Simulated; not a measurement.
# BGe+ (singlet): wave-function methods side by side at distance Ge1–B2 = 4.037 Å, cc-pVDZ

An exercise on one series of results from a longer session: the logs are not shown, and one member is left open.

Program: an electronic-structure code, Gaussian basis. Level of theory: cc-pVDZ, core rule «outside noble gas», up to 15 orbitals frozen. These are calculated values, not measurements.

To be run: UHF; CCSD(T) on RHF; CCSD(T) on UHF; BCCD(T) on RHF; CISD; CCSDT(Q) on RHF; CCSDT(Q) on UHF; CCSDTQ on RHF; CASSCF and MRCISD+Q, 2 electrons in 2 orbitals; CASSCF and NEVPT2, 2 electrons in 2 orbitals; CASSCF and MRCISD+Q, 6 electrons in 8 orbitals; CASSCF and NEVPT2, 6 electrons in 8 orbitals; Full CI.

25 further runs of the same task are left out: 18 that didn't finish, 7 set aside as unsound or not needed.

## The geometry

The geometry derives from a PBE0/def2-TZVP stationary point (not a proven minimum). One bond is set to the value named and the two fragments are kept rigid. No spin-orbit coupling is included. The filled d shell of Ge may be among the frozen orbitals whatever the setting's name suggests; the logs give the count.

2 atoms, charge 1, spin multiplicity 1.

Atoms are counted from 1 here; the program's logs count them from 0.

No contacts short enough for the rule that draws bonds.

Set-up of the first run:

in.yaml reads:

```yaml
crystal:
  periodic: [false, false, false]
  atoms:
    - {symbol: Ge, position_ang: [0.000000, 0.000000, 0.000000]}
    - {symbol: B, position_ang: [0.000000, 0.000000, 4.037000]}
basis:
  gaussian: {orbitals: cc-pVDZ}
total_charge: 1
magnetization: {spin_polarized: true, initial_magnetization: 0}
hamiltonian: {xc: hf}
output: {orbitals: {seedname: orbitals}}
```

The run is started by

```bash
> dft run in.yaml --threads 1 --pin off --events-out ev --progress --plain --max-ram 2393MiB
```

Among the steps run: UHF; CCSD(T) on RHF; CCSD(T) on UHF; BCCD(T) on RHF; CISD; CCSDT(Q) on RHF; CCSDT(Q) on UHF; CCSDTQ on RHF; CASSCF and MRCISD+Q, 2 electrons in 2 orbitals; CASSCF and NEVPT2, 2 electrons in 2 orbitals; CASSCF and MRCISD+Q, 6 electrons in 8 orbitals; CASSCF and NEVPT2, 6 electrons in 8 orbitals; Full CI.

One of the session's tables, all rows but one given; the rest of the session is left out.

| method | from FCI (meV) |
| --- | --- |
| RHF | ? |
| RMP2 | +1693.7 |
| CISD | +711.6 |
| RCCSD | +283.4 |
| RCCSD(T) | +18.8 |
| BCCD(T) | +64.3 |
| RCCSDT | +14.5 |
| RCCSDT(Q) | -2.8 |
| RCCSDTQ | +0.7 |
| CASSCF pair | +3203.5 |
| NEVPT2 pair | +1088.5 |
| MRCISD pair | +258.3 |
| MRCISD+Q pair | -79.9 |
| CASSCF valence | +1533.4 |
| NEVPT2 valence | +450.8 |
| MRCISD valence | +73.8 |
| MRCISD+Q valence | +5.6 |
| FCI | 0 |

Q: Estimate the row for RHF from the others.

The run gave: from FCI (meV): +4346.8. In the column «from FCI (meV)» it is the highest.

Left out of the table: UHF, UMP2, UCCSD, UCCSD(T), UCCSDT, UCCSDT(Q) (another determinant or state than the rows shown).

Caveats from the session: The report flags that the cluster equations may have other roots. The program flags RCCSD(T), BCCD(T), RCCSDT(Q), RCCSDTQ as in doubt, so those rows may rest on another solution; read them beside their warnings. RCCSDT(Q), MRCISD+Q pair fall below full CI, which methods that aren't variational can do. Warnings in the runs' records: large orbital response.

Timing: 13 timed runs behind this (inputs of 2 atoms) needed 0.75 to 23 s of wall time each (median 3.8 s), on one thread of Arm Neoverse V2. Of these: BCCD(T)/cc-pVDZ, 3.8 s; CCSD(T)/cc-pVDZ (2 runs), 4 to 17 s each; CCSDT(Q)/cc-pVDZ (2 runs), 5.5 to 23 s each; CCSDTQ/cc-pVDZ, 18 s. The times give a sense of scale, and aren't a controlled comparison. The hosts were shared, and the program was a development build.
